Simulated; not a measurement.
# NaNb2O4: what a guessed cell relaxes into, part 2 of 3

Where does this trial cell of NaNb2O4 go when cell and atoms are let free?

DFT PBE, scalar-relativistic, plane waves, PAW.

**3. A loose first relaxation**

input.yaml reads:

```yaml
crystal:
  lattice:
    - [4.70839528, 0.0, 0.0]
    - [0.0, 4.70839528, 0.0]
    - [0.0, 0.0, 4.0009471]
  atoms:
    - { symbol: Na, position: [0.0, 0.0, 0.0] }
    - { symbol: Nb, position: [0.5, 0.5, 0.76208829] }
    - { symbol: Nb, position: [0.5, 0.5, 0.23791171] }
    - { symbol: O, position: [0.32630466, 0.0, 0.0] }
    - { symbol: O, position: [0.67369534, 0.0, 0.0] }
    - { symbol: O, position: [0.0, 0.67369534, 0.0] }
    - { symbol: O, position: [0.0, 0.32630466, 0.0] }
basis:
  ecutwfc: 420
kpoints:
  mp_grid: { grid: [4, 4, 4] }
hamiltonian:
  xc: pbe
scf:
  occupations: { method: gaussian, width: 0.1 }
  lower_state_search: "off"
output:
  forces: true
  stress: true
  eigenvalues: true
relax:
  adjacent_minimum: "off"
  f_tol: 0.04
  max_steps: 70
  cell: { stress_tol: 0.4 }
```

The run is started by

```
dft run input.yaml --threads 1 --pin off --max-ram 2560MiB --backend cpu --events-out ev --progress --plain --runs-dir out
```

What it wrote:

```text
Warning: RAYON_NUM_THREADS=1 ignored (pool sized by the plan → 1); use --threads N
Engine: dft, x86_64-unknown-linux-gnu
Pseudopotentials: kind: paw
Pseudopotential: Na, paw, valence charge 9, recommended cutoff 420 eV (normal), Na.paw
Pseudopotential: Nb, paw, valence charge 13, recommended cutoff 420 eV (normal), Nb.paw
Pseudopotential: O, paw, valence charge 6, recommended cutoff 420 eV (normal), O.paw
Functional definition: PBE
  parameter kappa = 0.804
  parameter beta = 0.06672455060314922
  exchange = pbe_x(kappa = kappa, mu = beta*pi^2/3)
  correlation = pbe_c(beta = beta)
Crystal: 7 atoms, lattice volume = 88.697 Å³
Basis set: ecut = 420 eV, 1709 PW (Γ), exchange–correlation on 64×64×54 points (8 copies of the dense FFT grid, shifted against one another)
Bands: 37, of which v1, the nominal top of the filled ones, is band 30 counted from 1 (29 counted from 0)
Symmetry: 16 space group operations
Space group: P4/mmm (ITA 123), of the structure as read, at distance tolerance 4.5e-5 Å
k-points: 18 of 64
Non-local potential: Na, projectors of the file, l = 0: 3, l = 1: 2, l = 2: 1
Non-local potential: Nb, projectors of the file, l = 0: 3, l = 1: 2, l = 2: 2, l = 3: 1
Non-local potential: O, projectors of the file, l = 0: 2, l = 1: 2, l = 2: 1
PAW form: soft (Blöchl's): semilocal exchange-correlation on the pseudo side does not see the compensation charge
PAW one-centre angular grid: Na, 110 points (default); XC on 64 Gauss nodes
PAW one-centre angular grid: Nb, 590 points (default); XC on 64 Gauss nodes
PAW one-centre angular grid: O, 110 points (default); XC on 64 Gauss nodes
Initial density: superposition of atomic densities (neutral atoms: chi_scale 0, normalization atom), corrected by the library's trained network
Initial wavefunctions: pseudopotential atomic-orbital guess
Functional: x = pbe(κ = 0.804, μ = 0.2195149727645171), c = pbe(β = 0.06672455060314922)
SCF iter   1: F=—  HF=-12833.570093 eV  |F-HF|=—  |Δ(HF+E_count)|=         —  Δρ=4.36e-2  dr2=1.57e0  ethr=1.77e-3  ⟨swp⟩=5.7  Hψ=2710  notcnv=0
preconditioner: auto → LDOS  [metal: Δε(μ)=0.011 eV  Ē_g=12.111 eV  σ=0.100 eV  W_gap=0.06  n_scr=26 (ndim 8)  ℏωp=25.4 eV  f_vac=0.119  D(μ)=8.36/eV (n_scr^D=104)  β→1.0]
SCF iter   2: F=—  HF=-12833.291067 eV  |F-HF|=—  |Δ(HF+E_count)|=   2.79e-1  Δρ=2.36e-2  dr2=6.63e-1  ethr=1.77e-3  ⟨swp⟩=3.0  Hψ=1513  notcnv=0  defer=23
SCF iter   3: F=—  HF=-12833.145816 eV  |F-HF|=—  |Δ(HF+E_count)|=   1.45e-1  Δρ=8.46e-3  dr2=1.41e-1  ethr=1.12e-3  ⟨swp⟩=2.7  Hψ=1242  notcnv=0  defer=23
SCF iter   4: F=—  HF=-12833.135976 eV  |F-HF|=—  |Δ(HF+E_count)|=   9.84e-3  Δρ=6.14e-3  dr2=4.36e-2  ethr=2.40e-4  ⟨swp⟩=2.2  Hψ=1211  notcnv=0  defer=20
SCF iter   5: F=—  HF=-12833.125754 eV  |F-HF|=—  |Δ(HF+E_count)|=   1.02e-2  Δρ=1.43e-3  dr2=2.52e-3  ethr=7.38e-5  ⟨swp⟩=2.0  Hψ=1073  notcnv=0  defer=20
SCF iter   6: F=—  HF=-12833.125824 eV  |F-HF|=—  |Δ(HF+E_count)|=   7.05e-5  Δρ=3.84e-4  dr2=2.09e-4  ethr=4.27e-6  ⟨swp⟩=2.0  Hψ=853  notcnv=0  defer=20
SCF iter   7: F=—  HF=-12833.125840 eV  |F-HF|=—  |Δ(HF+E_count)|=   1.56e-5  Δρ=1.39e-4  dr2=2.18e-5  ethr=3.54e-7  ⟨swp⟩=2.1  Hψ=874  notcnv=0  defer=20
SCF iter   8: F=—  HF=-12833.123637 eV  |F-HF|=—  |Δ(HF+E_count)|=   2.20e-3  Δρ=5.20e-5  dr2=2.52e-6  ethr=3.70e-8  ⟨swp⟩=2.0  Hψ=1150  notcnv=0  defer=20
SCF iter   9: F=—  HF=-12833.123638 eV  |F-HF|=—  |Δ(HF+E_count)|=   6.54e-7  Δρ=1.58e-5  dr2=1.37e-7  ethr=4.28e-9  ⟨swp⟩=2.0  Hψ=900  notcnv=0  defer=20
SCF iter  10: F=-12833.123638 eV  HF=-12833.123638 eV  |F-HF|=1.98e-9  |Δ(HF+E_count)|=   8.99e-8  Δρ=4.06e-6  dr2=7.24e-9  ethr=1.69e-10  ⟨swp⟩=9.6  Hψ=2526  notcnv=0
SCF 1 converged in 10 iterations: F = -12833.123638 eV  dr2 = 7.24e-9
relax step   1: F+E_penalty+E_count = -12833.12363825 eV  Δ(F+E_penalty+E_count) = +0.000e0 eV  max|allowed force component| = 1.647e1 eV/Å  Δτ_max = 0.0000 Å  P = +73.197 GPa  Ω = 88.697 Å³  (10 SCF iters, dr2 threshold 1.00e-7 eV, accepted)
Crystal: 7 atoms, lattice volume = 95.473 Å³
Basis set: ecut = 420 eV, 1855 PW (Γ), exchange–correlation on 64×64×54 points (8 copies of the dense FFT grid, shifted against one another)
Initial density: handed on by an earlier stage of this run
Initial wavefunctions: those handed on with the density
SCF iter   1: F=—  HF=-12840.391241 eV  |F-HF|=—  |Δ(HF+E_count)|=         —  Δρ=4.51e-2  dr2=2.28e0  ethr=3.10e-3  ⟨swp⟩=6.1  Hψ=2283  notcnv=0
preconditioner: auto → LDOS  [metal: Δε(μ)=0.064 eV  Ē_g=11.943 eV  σ=0.100 eV  W_gap=0.35  n_scr=26 (ndim 8)  ℏωp=24.3 eV  f_vac=0.154  D(μ)=2.70/eV (n_scr^D=18)  β→1.0]
SCF iter   2: F=—  HF=-12840.158359 eV  |F-HF|=—  |Δ(HF+E_count)|=   2.33e-1  Δρ=2.92e-2  dr2=1.19e0  ethr=3.10e-3  ⟨swp⟩=3.1  Hψ=1540  notcnv=0  defer=21
SCF iter   3: F=—  HF=-12839.888068 eV  |F-HF|=—  |Δ(HF+E_count)|=   2.70e-1  Δρ=5.78e-3  dr2=5.43e-2  ethr=2.01e-3  ⟨swp⟩=3.1  Hψ=1422  notcnv=0  defer=24
SCF iter   4: F=—  HF=-12839.877942 eV  |F-HF|=—  |Δ(HF+E_count)|=   1.01e-2  Δρ=1.03e-3  dr2=1.07e-3  ethr=9.20e-5  ⟨swp⟩=2.0  Hψ=1060  notcnv=0  defer=26
SCF iter   5: F=—  HF=-12839.878383 eV  |F-HF|=—  |Δ(HF+E_count)|=   4.41e-4  Δρ=2.64e-4  dr2=9.68e-5  ethr=1.81e-6  ⟨swp⟩=2.0  Hψ=891  notcnv=0  defer=26
SCF iter   6: F=—  HF=-12839.877375 eV  |F-HF|=—  |Δ(HF+E_count)|=   1.01e-3  Δρ=9.55e-5  dr2=5.75e-6  ethr=1.64e-7  ⟨swp⟩=2.0  Hψ=1151  notcnv=0  defer=26
SCF iter   7: F=—  HF=-12839.877380 eV  |F-HF|=—  |Δ(HF+E_count)|=   4.12e-6  Δρ=3.49e-5  dr2=1.05e-6  ethr=1.19e-9  ⟨swp⟩=10.7  Hψ=3284  notcnv=0
SCF iter   8: F=-12839.877380 eV  HF=-12839.877380 eV  |F-HF|=4.49e-8  |Δ(HF+E_count)|=   2.14e-7  Δρ=7.36e-6  dr2=3.56e-8  ethr=1.19e-9  ⟨swp⟩=5.2  Hψ=2411  notcnv=0
SCF 2 converged in 8 iterations: F = -12839.877380 eV  dr2 = 3.56e-8
relax step   2: F+E_penalty+E_count = -12839.87737976 eV  Δ(F+E_penalty+E_count) = -6.754e0 eV  max|allowed force component| = 1.057e1 eV/Å  Δτ_max = 0.0701 Å  P = +41.742 GPa  Ω = 95.473 Å³  energy of the carried Pulay correction = -2.218e-2 eV  (8 SCF iters, dr2 threshold 7.00e-7 eV, accepted)
Crystal: 7 atoms, lattice volume = 105.204 Å³
Basis set: ecut = 420 eV, 2067 PW (Γ), exchange–correlation on 64×64×54 points (8 copies of the dense FFT grid, shifted against one another)
iter 1 solved again at ethr=2.95e-3 eV; its pass at ethr=3.10e-3 eV (dr2=1.74e0 eV) is discarded
SCF iter   1: F=—  HF=-12844.721767 eV  |F-HF|=—  |Δ(HF+E_count)|=         —  Δρ=5.55e-2  dr2=1.75e0  ethr=2.95e-3  ⟨swp⟩=1.0  Hψ=3145  notcnv=0
preconditioner: auto → LDOS  [metal: Δε(μ)=0.030 eV  Ē_g=12.170 eV  σ=0.100 eV  W_gap=0.16  n_scr=26 (ndim 8)  ℏωp=23.2 eV  f_vac=0.170  D(μ)=4.58/eV (n_scr^D=30)  β→1.0]
SCF iter   2: F=—  HF=-12844.587347 eV  |F-HF|=—  |Δ(HF+E_count)|=   1.34e-1  Δρ=3.19e-2  dr2=1.56e0  ethr=2.95e-3  ⟨swp⟩=3.0  Hψ=1344  notcnv=0
SCF iter   3: F=—  HF=-12844.359556 eV  |F-HF|=—  |Δ(HF+E_count)|=   2.28e-1  Δρ=5.67e-3  dr2=4.61e-2  ethr=2.65e-3  ⟨swp⟩=2.8  Hψ=1262  notcnv=0  defer=22
SCF iter   4: F=—  HF=-12844.350746 eV  |F-HF|=—  |Δ(HF+E_count)|=   8.81e-3  Δρ=1.93e-3  dr2=5.16e-3  ethr=7.82e-5  ⟨swp⟩=2.0  Hψ=1183  notcnv=0  defer=22
SCF iter   5: F=—  HF=-12844.350575 eV  |F-HF|=—  |Δ(HF+E_count)|=   1.71e-4  Δρ=5.50e-4  dr2=6.76e-4  ethr=8.74e-6  ⟨swp⟩=2.0  Hψ=1034  notcnv=0  defer=22
SCF iter   6: F=—  HF=-12844.354648 eV  |F-HF|=—  |Δ(HF+E_count)|=   4.07e-3  Δρ=1.99e-4  dr2=6.51e-5  ethr=1.15e-6  ⟨swp⟩=2.3  Hψ=945  notcnv=0  defer=22
SCF iter   7: F=—  HF=-12844.354651 eV  |F-HF|=—  |Δ(HF+E_count)|=   3.45e-6  Δρ=5.17e-5  dr2=5.27e-6  ethr=1.10e-7  ⟨swp⟩=2.2  Hψ=782  notcnv=0  defer=22
SCF iter   8: F=-12844.354651 eV  HF=-12844.354651 eV  |F-HF|=3.77e-7  |Δ(HF+E_count)|=   1.60e-7  Δρ=2.01e-5  dr2=4.95e-7  ethr=1.19e-9  ⟨swp⟩=10.6  Hψ=2867  notcnv=0
the search or the solves at the SCF's close seem to have found levels that the self-consistency loop had missed (the run counts 1). By its estimate they hold under 1e-12 electrons; where the run keeps them, the occupations were computed again with them
SCF 3 converged in 8 iterations: F = -12844.354651 eV  dr2 = 4.95e-7
relax step   3: F+E_penalty+E_count = -12844.35465104 eV  Δ(F+E_penalty+E_count) = -4.477e0 eV  max|allowed force component| = 1.842e0 eV/Å  Δτ_max = 0.1285 Å  P = +22.187 GPa  Ω = 105.204 Å³  energy of the carried Pulay correction = -5.134e-2 eV  (8 SCF iters, dr2 threshold 7.00e-7 eV, accepted)
[... from here on, the SCF cycles and remarks between the steps are left out ...]
relax step   4: F+E_penalty+E_count = -12845.33530964 eV  Δ(F+E_penalty+E_count) = -9.807e-1 eV  max|allowed force component| = 1.676e0 eV/Å  Δτ_max = 0.0193 Å  P = +3.502 GPa  Ω = 118.376 Å³  energy of the carried Pulay correction = -8.650e-2 eV  (8 SCF iters, dr2 threshold 7.00e-7 eV, accepted)
relax step   5: F+E_penalty+E_count = -12845.47108443 eV  Δ(F+E_penalty+E_count) = -1.358e-1 eV  max|allowed force component| = 4.037e-1 eV/Å  Δτ_max = 0.0185 Å  P = +0.451 GPa  Ω = 122.438 Å³  energy of the carried Pulay correction = -9.648e-2 eV  (7 SCF iters, dr2 threshold 7.00e-7 eV, accepted)
relax step   6: F+E_penalty+E_count = -12845.47980951 eV  Δ(F+E_penalty+E_count) = -8.725e-3 eV  max|allowed force component| = 3.653e-1 eV/Å  Δτ_max = 0.0127 Å  P = +0.530 GPa  Ω = 122.725 Å³  energy of the carried Pulay correction = -9.717e-2 eV  (6 SCF iters, dr2 threshold 7.00e-7 eV, accepted)
relax step   7: F+E_penalty+E_count = -12845.48408224 eV  Δ(F+E_penalty+E_count) = -4.273e-3 eV  max|allowed force component| = 2.984e-2 eV/Å  Δτ_max = 0.0053 Å  P = +0.093 GPa  Ω = 123.635 Å³  energy of the carried Pulay correction = -9.934e-2 eV  (6 SCF iters, dr2 threshold 7.00e-7 eV, accepted)
relax step   8: F+E_penalty+E_count = -12846.09684899 eV  Δ(F+E_penalty+E_count) = -6.128e-1 eV  max|allowed force component| = 1.166e-1 eV/Å  Δτ_max = 0.0000 Å  P = +5.663 GPa  Ω = 123.635 Å³  stress off target by 7.87e0 GPa  SCF on the basis re-selected at this cell (its energy is not comparable with the rows above)  (10 SCF iters)
relax step   9: F+E_penalty+E_count = -12846.25937142 eV  Δ(F+E_penalty+E_count) = -1.625e-1 eV  max|allowed force component| = 6.517e-2 eV/Å  Δτ_max = 0.0261 Å  P = +2.431 GPa  Ω = 130.536 Å³  energy of the carried Pulay correction = -2.343e-2 eV  (7 SCF iters, dr2 threshold 7.00e-7 eV, accepted)
relax step  10: F+E_penalty+E_count = -12846.27947332 eV  Δ(F+E_penalty+E_count) = -2.010e-2 eV  max|allowed force component| = 3.043e-1 eV/Å  Δτ_max = 0.0145 Å  P = +0.491 GPa  Ω = 136.227 Å³  energy of the carried Pulay correction = -4.906e-2 eV  (6 SCF iters, dr2 threshold 7.00e-7 eV, accepted)
relax step  11: F+E_penalty+E_count = -12846.26380786 eV  Δ(F+E_penalty+E_count) = +1.567e-2 eV  max|allowed force component| = 5.814e-1 eV/Å  Δτ_max = 0.0162 Å  P = -0.589 GPa  Ω = 137.603 Å³  energy of the carried Pulay correction = -5.618e-2 eV  (7 SCF iters, dr2 threshold 7.00e-7 eV, rejected (line search))
relax step  12: F+E_penalty+E_count = -12846.27757765 eV  Δ(F+E_penalty+E_count) = +1.896e-3 eV  max|allowed force component| = 3.222e-2 eV/Å  Δτ_max = 0.0037 Å  P = -0.017 GPa  Ω = 137.032 Å³  energy of the carried Pulay correction = -5.350e-2 eV  (9 SCF iters, accepted)
Basis set: ecut = 420 eV, 2649 PW (Γ), exchange–correlation on 72×72×72 points (8 copies of the dense FFT grid, shifted against one another)
iter 1 solved again at ethr=1.85e-6 eV; its pass at ethr=3.10e-3 eV (dr2=1.09e-3 eV) is discarded
SCF iter   1: F=—  HF=-12846.329199 eV  |F-HF|=—  |Δ(HF+E_count)|=         —  Δρ=1.14e-3  dr2=7.72e-4  ethr=1.85e-6  ⟨swp⟩=2.8  Hψ=3876  notcnv=0
preconditioner: auto → LDOS  [metal: Δε(μ)=0.013 eV  Ē_g=6.593 eV  σ=0.100 eV  W_gap=0.07  n_scr=30 (ndim 8)  ℏωp=17.7 eV  f_vac=0.190  D(μ)=9.78/eV (n_scr^D=104)  β→1.0]
SCF iter   2: F=—  HF=-12846.336455 eV  |F-HF|=—  |Δ(HF+E_count)|=   7.26e-3  Δρ=7.85e-4  dr2=1.17e-3  ethr=1.31e-6  ⟨swp⟩=2.0  Hψ=1037  notcnv=0
SCF iter   3: F=—  HF=-12846.336372 eV  |F-HF|=—  |Δ(HF+E_count)|=   8.27e-5  Δρ=2.06e-4  dr2=7.23e-5  ethr=1.31e-6  ⟨swp⟩=1.0  Hψ=666  notcnv=0
SCF iter   4: F=—  HF=-12846.336850 eV  |F-HF|=—  |Δ(HF+E_count)|=   4.78e-4  Δρ=8.67e-5  dr2=1.44e-5  ethr=1.23e-7  ⟨swp⟩=2.0  Hψ=972  notcnv=0
SCF iter   5: F=—  HF=-12846.336849 eV  |F-HF|=—  |Δ(HF+E_count)|=   6.11e-7  Δρ=1.62e-5  dr2=2.90e-7  ethr=2.45e-8  ⟨swp⟩=1.0  Hψ=666  notcnv=0
SCF iter   6: F=—  HF=-12846.336851 eV  |F-HF|=—  |Δ(HF+E_count)|=   1.52e-6  Δρ=3.94e-6  dr2=1.92e-8  ethr=4.92e-10  ⟨swp⟩=2.0  Hψ=1137  notcnv=0
SCF iter   7: F=-12846.336851 eV  HF=-12846.336851 eV  |F-HF|=1.31e-9  |Δ(HF+E_count)|=  1.67e-10  Δρ=1.32e-6  dr2=1.01e-9  ethr=7.59e-12  ⟨swp⟩=4.0  Hψ=2310  notcnv=0
SCF 13 converged in 7 iterations: F = -12846.336851 eV  dr2 = 1.01e-9
relax step  13: F+E_penalty+E_count = -12846.33685051 eV  Δ(F+E_penalty+E_count) = -5.927e-2 eV  max|allowed force component| = 3.348e-2 eV/Å  Δτ_max = 0.0000 Å  P = +0.104 GPa  Ω = 137.032 Å³  stress off target by 2.93e-1 GPa  SCF on the basis re-selected at this cell (its energy is not comparable with the rows above)  (7 SCF iters)
basis re-selected at this cell: Δ(F+E_penalty+E_count) = -5.927e-2 eV, ΔP = +0.121 GPa vs the last step (what re-selecting the basis moved, of the pressure what is left beyond the Pulay correction that the steps carried, after the strain that the cell walked since its last selection, with what the two solves' SCF thresholds leave and, on support functions, any second-order correction that the steps lacked; it is no measure of the basis error at this ecutwfc). The dense FFT grid was sized anew with the basis: this SCF ran on 36×36×36 points, the steps before it on 36×36×32, so part of this shift can come from that change (see relax.cell in the input reference). This SCF's stress stands 2.93e-1 GPa from its target on what of the cell is left free (relax.cell.stress_tol is 4.00e-1 GPa) and its largest allowed force component is 3.35e-2 eV/Å (relax.f_tol is 4.00e-2 eV/Å): within both
SCF converged after 7 iterations
Free energy (F): -12846.336851 eV
Harris-Foulkes:  -12846.336851 eV  (|F-HF|=1.31e-9)
Internal energy: -12846.287502 eV  (E = F + TS)
E sigma→0 (E₀):  -12846.312176 eV
Entropy (-TS):   -0.049349 eV (-7.050 meV/atom)
Fermi energy:    5.307460 eV
--- Per-component energies (eV) ---
  E_band       = -755.536165
  E_kinetic    = 1601.330555
  E_local      = -6170.604956  (includes V_loc(G=0)·N_el)
  E_nonlocal   = 559.926354
  E_hartree    = 2244.852213
  E_xc         = -675.299913
  E_vxc        = -839.188045  (∫ρ·V_xc dr)
  E_paw        = -7042.268193  (= ΣΔE_a)
  E_vpaw       = -396.713975  (= ΣTr[D̂ρ^β])
  E_aug_tail   = 0.009222  (compensation charges beyond the density's cutoff)
  E_ewald      = -3364.232783
  E_smearing   = -0.049349  (= −TS)
  E_closure    = 0.000000  (closes the sum)
  Σ components = -12846.336851   (vs F -12846.336851, Δ=0.00e0)
--- Forces (eV/Å), atoms counted from 1 ---
  atom   1  Na     0.00000000    -0.00000000     0.00000000
  atom   2  Nb     0.00000000     0.00000000    -0.03348228
  atom   3  Nb     0.00000000     0.00000000     0.03348228
  atom   4  O      0.01561781     0.00000000     0.00000000
  atom   5  O     -0.01561781     0.00000000     0.00000000
  atom   6  O      0.00000000    -0.01561781     0.00000000
  atom   7  O      0.00000000     0.01561781     0.00000000
  max |Σ_I F_I| component: 1.04e-17 eV/Å
--- Stress (GPa, compression-positive) ---
        0.009488       0.000000       0.000000
        0.000000       0.009488       0.000000
        0.000000       0.000000       0.292765
  P = ⅓ Tr σ = 0.1039 GPa (1.039 kbar)
--- Band table (eV; the first three rows and the last of 18) ---
  k-point 0: bands = ["-50.3091", "-49.2280", "-45.0175", "-28.0930", "-26.3175", "-26.3175", "-25.5649", "-25.5649", "-23.3315", "-17.9172", "-17.7898", "-17.1044", "-17.1044", "-16.9584", "-8.9836", "-8.9836", "-2.1165", "-0.9003", "-0.6388", "-0.6388", "-0.1861", "0.1769", "2.2112", "3.0453", "3.0453", "3.1059", "4.3864", "4.8518", "4.9618", "4.9618", "5.6044", "5.9409", "7.0928", "7.3654", "9.2975", "10.4424", "10.4659"]
  k-point 1: bands = ["-50.2676", "-49.2795", "-45.0175", "-27.8049", "-26.2788", "-26.2788", "-25.6093", "-25.6093", "-23.7476", "-17.9149", "-17.7891", "-17.1044", "-17.1044", "-16.9589", "-8.9820", "-8.9820", "-2.1016", "-0.8986", "-0.5877", "-0.5877", "-0.3226", "0.1086", "3.2271", "3.4435", "3.4435", "3.4614", "4.9052", "4.9052", "4.9207", "5.1401", "5.6050", "5.6210", "7.0442", "7.2294", "8.4036", "8.7274", "8.7274"]
  k-point 2: bands = ["-50.2215", "-49.3357", "-45.0175", "-27.4512", "-26.2342", "-26.2342", "-25.6596", "-25.6596", "-24.2252", "-17.9127", "-17.7884", "-17.1043", "-17.1043", "-16.9594", "-8.9804", "-8.9804", "-2.0857", "-0.8968", "-0.5387", "-0.5387", "-0.4489", "0.0433", "3.3732", "4.0246", "4.0246", "4.8536", "4.8536", "5.1429", "5.3171", "5.5587", "5.6055", "6.5932", "6.8898", "7.2776", "7.3264", "7.4346", "7.4346"]
  k-point 17: bands = ["-50.2215", "-49.3357", "-45.0174", "-27.4511", "-26.2347", "-26.2347", "-25.6617", "-25.6617", "-24.2237", "-18.0909", "-18.0909", "-16.9590", "-16.7599", "-16.7599", "-9.5826", "-8.9195", "-1.2288", "-1.1905", "-1.1905", "-0.0615", "-0.0615", "0.0350", "3.8253", "3.9451", "3.9451", "4.4931", "4.4931", "4.9723", "5.3078", "5.4041", "6.0378", "6.5463", "7.0013", "7.0013", "7.1596", "7.4494", "7.7293"]
--- Relaxed structure (11 steps of the walk, 10 accepted, 2 SCFs on fresh bases) ---
  F+E_penalty+E_count = -12846.33685051 eV   max|allowed force component| = 3.348e-2 eV/Å   (the final SCF, on the basis selected at the relaxed cell)
  cell:  # Å, volume = 137.0317 Å³
    - [5.348973275892812, -1.6139655459766995e-33, 0.0]
    - [-1.0039628199382619e-33, 5.348973275892812, 0.0]
    - [0.0, 0.0, 4.789391191291879]
  atoms:
    - { symbol: Na, position: [-3.1579885462622913e-19, 1.5460985591075844e-19, 0.0] }
    - { symbol: Nb, position: [0.49999999999999994, 0.49999999999999994, 0.7194611409422227] }
    - { symbol: Nb, position: [0.49999999999999994, 0.49999999999999994, 0.2805388590577772] }
    - { symbol: O, position: [0.37351225302765123, 1.5460985591075853e-19, 0.0] }
    - { symbol: O, position: [0.6264877469723485, 1.5460985591075846e-19, 0.0] }
    - { symbol: O, position: [-3.15798854626231e-19, 0.6264877469723485, 0.0] }
    - { symbol: O, position: [-3.1579885462623087e-19, 0.37351225302765123, 0.0] }
```

Wall time 2.3 min (1 thread of Intel Xeon at 2.50GHz (Skylake/Cascade Lake), shared host); peak memory 0.44 GiB.

The steps of the relaxation:

```
step  E - E(step 1) (eV/cell)  largest force component (eV/Å)  pressure (GPa)  volume (Å³)
   1                   0.0000                         16.4701           73.20        88.70
   2                  -6.7537                         10.5686           41.74        95.47
   3                 -11.2310                          1.8419           22.19       105.20
   4                 -12.2117                          1.6758            3.50       118.38
   5                 -12.3474                          0.4037            0.45       122.44
   6                 -12.3562                          0.3653            0.53       122.73
   7                 -12.3604                          0.0298            0.09       123.63
   8                 -12.9732                          0.1166            5.66       123.63
   9                 -13.1357                          0.0652            2.43       130.54
  10                 -13.1558                          0.3043            0.49       136.23
  11                 -13.1402                          0.5814           -0.59       137.60
  12                 -13.1539                          0.0322           -0.02       137.03
  13                 -13.2132                          0.0335            0.10       137.03
```

Step 1 is the start. Steps 8, 13 each repeat the geometry before them on a plane-wave basis chosen anew, so the energy can jump there without any move. Step 11 was tried and not accepted.

|  | before | after | change |
| --- | --- | --- | --- |
| a (Å) | 4.708 | 5.349 | +13.6 % |
| b (Å) | 4.708 | 5.349 | +13.6 % |
| c (Å) | 4.001 | 4.789 | +19.7 % |
| volume (Å³/atom) | 12.67 | 19.58 | +54.5 % |
| shortest distance (Å) | 1.536 | 1.353 | -11.9 % |
| space group (0.01 Å) | P4/mmm | P4/mmm | same |

The run keeps the 16 symmetry operations of the start, so it could not have lowered the symmetry.

(Continued in part 3 of 3.)
